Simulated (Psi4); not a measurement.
**UBLYP/def2-SVP run of triplet GeSiNH7**

We compute energy and forces of triplet GeSiNH7. 

Program for the calculation: Psi4 1.11.

3 further runs of the same task are left out: 3 set aside as unsound or not needed.

### Step 1. The structure to begin with

GeSiNH7: 10 atoms, total charge 0, spin state triplet. As SMILES of the parent species, `[SiH3][NH][GeH3]`. The coordinates come from a PBE0-D4/def2-TZVP relaxation. That shape belongs to the parent species and isn't relaxed for this state.

Bond lengths: Si1–N2 1.718 Å, N2–Ge3 1.839 Å, Si1–H4 1.486 Å, Si1–H5 1.489 Å, Si1–H6 1.492 Å, N2–H7 1.009 Å, Ge3–H8 1.534 Å, Ge3–H9 1.543 Å, Ge3–H10 1.538 Å. Some angles: Si1–N2–Ge3 127.5°, Si1–N2–H7 117.0°, Ge3–N2–H7 114.2°, N2–Si1–H4 107.3°, N2–Si1–H5 110.3°, N2–Si1–H6 114.2°, N2–Ge3–H8 106.7°, N2–Ge3–H9 111.7°, N2–Ge3–H10 108.4°, H4–Si1–H5 110.0°.

### Step 2. Energy and gradient at UBLYP/def2-SVP

Contents of job.json:

```json
{
  "schema_name": "qcschema_input",
  "schema_version": 1,
  "molecule": {
    "schema_name": "qcschema_molecule",
    "schema_version": 2,
    "symbols": ["Si", "N", "Ge", "H", "H", "H", "H", "H", "H", "H"],
    "geometry": [-2.16713792, 0.98681498, -1.78692502, 0.87191963, 0.60301161, -0.70997011, 1.92770962, -1.27707692, 2.01482599, -3.63526615, -1.26328191, -0.96924053, -2.19246025, 1.18523623, -4.59297935, -3.4685923, 3.28018661, -0.78631504, 2.19038155, 1.80072002, -1.39178329, -0.03571582, -3.37769648, 2.38559026, 2.11630429, 0.34090659, 4.4325416, 4.55008256, -2.37576368, 1.40954672],
    "molecular_charge": 0,
    "molecular_multiplicity": 3,
    "fix_symmetry": "c1"
  },
  "driver": "gradient",
  "model": {
    "method": "blyp",
    "basis": "def2-SVP"
  },
  "keywords": {
    "reference": "uks",
    "puream": true,
    "e_convergence": 1e-09,
    "d_convergence": 1e-08,
    "scf_type": "pk",
    "dft_radial_points": 99,
    "dft_spherical_points": 590,
    "maxiter": 100
  }
}
```

Run with:

```sh
$ psi4 --qcschema job.json -n 1 --memory 1600MB
```

stdout:

```text
[...]
  Running in c1 symmetry.
[...]
  Nuclear repulsion =  261.251374898150004
[...]
  Multiplicity = 3
[...]
  Nalpha       = 31
  Nbeta        = 29
[...]
    Number of basis functions: 99
[...]
   @UKS iter   1: -2422.96489818106056   -1.14171e+00   2.65907e-02 DIIS/ADIIS
[...]
   @UKS iter  17: -2424.88254362201178   -9.09495e-13   6.17341e-09 DIIS
[...]
   @S^2 Observed:                2.003372616E+00
[...]
    Orbital Energies [Eh]
    ---------------------
    Alpha Occupied:
       1A   -397.153197     2A    -65.485591     3A    -49.181084
       4A    -43.818747     5A    -43.818476     6A    -43.818008
       7A    -14.075263     8A     -5.973146     9A     -5.075578
      10A     -4.195897    11A     -4.194340    12A     -4.193029
      13A     -3.498719    14A     -3.497428    15A     -3.496496
      16A     -1.107995    17A     -1.105369    18A     -1.103774
      19A     -1.101998    20A     -1.101657    21A     -0.815584
      22A     -0.527914    23A     -0.512929    24A     -0.424647
      25A     -0.368081    26A     -0.367562    27A     -0.314767
      28A     -0.309970    29A     -0.298561    30A     -0.281103
      31A     -0.038950
[...]
  @UKS Final Energy: -2424.88254362201178
   => Energetics <=
    Nuclear Repulsion Energy =            261.2513748981500044
    One-Electron Energy =               -3892.9688620069264289
    Two-Electron Energy =                1316.2417555499589525
    DFT Exchange-Correlation Energy =    -109.4068120631939820
    Empirical Dispersion Energy =           0.0000000000000000
    VV10 Nonlocal Energy =                  0.0000000000000000
    Total Energy =                      -2424.8825436220117808
[...]
 Multipole Moments:
 ------------------------------------------------------------------------------------
     Multipole            Electronic (a.u.)      Nuclear  (a.u.)        Total (a.u.)
 ------------------------------------------------------------------------------------
 L = 1.  Multiply by 2.5417464519 to convert [e a0] to [Debye]
 Dipole X            :          8.8351219           -8.6995918            0.1355300
 Dipole Y            :         -5.2309106            5.4359043            0.2049937
 Dipole Z            :          8.6256905           -8.6967099           -0.0710195
 Magnitude           :                                                    0.2558018
[...]
  -Total Gradient:
     Atom            X                  Y                   Z
    ------   -----------------  -----------------  -----------------
       1        0.059939141521    -0.001338355867     0.030091330655
       2       -0.003592823421    -0.007078906831     0.006397684005
       3       -0.020763721187     0.043003128884    -0.048068955858
       4       -0.001259115311     0.002525957219    -0.003462703517
       5       -0.001295649179    -0.001799331395     0.004230209682
       6       -0.000657680949    -0.006436746535    -0.003323910348
       7       -0.029312289148    -0.026464643521     0.018721436253
       8        0.002036925483     0.001255953057    -0.000976262643
       9       -0.001039264006    -0.003693059444    -0.003901795124
      10       -0.004063652540     0.000034430441     0.000279370715
[...]
```

Run time: 56 s. Hardware: 1 thread of Intel Xeon Platinum 8559C (Emerald Rapids), shared host; peak memory 0.84 GiB.

### Step 3. Summary of results

At UBLYP/def2-SVP:

| quantity | value |
| --- | --- |
| total energy | -2424.88254 Eh |
| dipole moment | 0.65 D |
| HOMO energy (highest over α and β) | -1.06 eV |
| ⟨S²⟩ | 2.003 |
| largest force on an atom | 3.484 eV/Å |
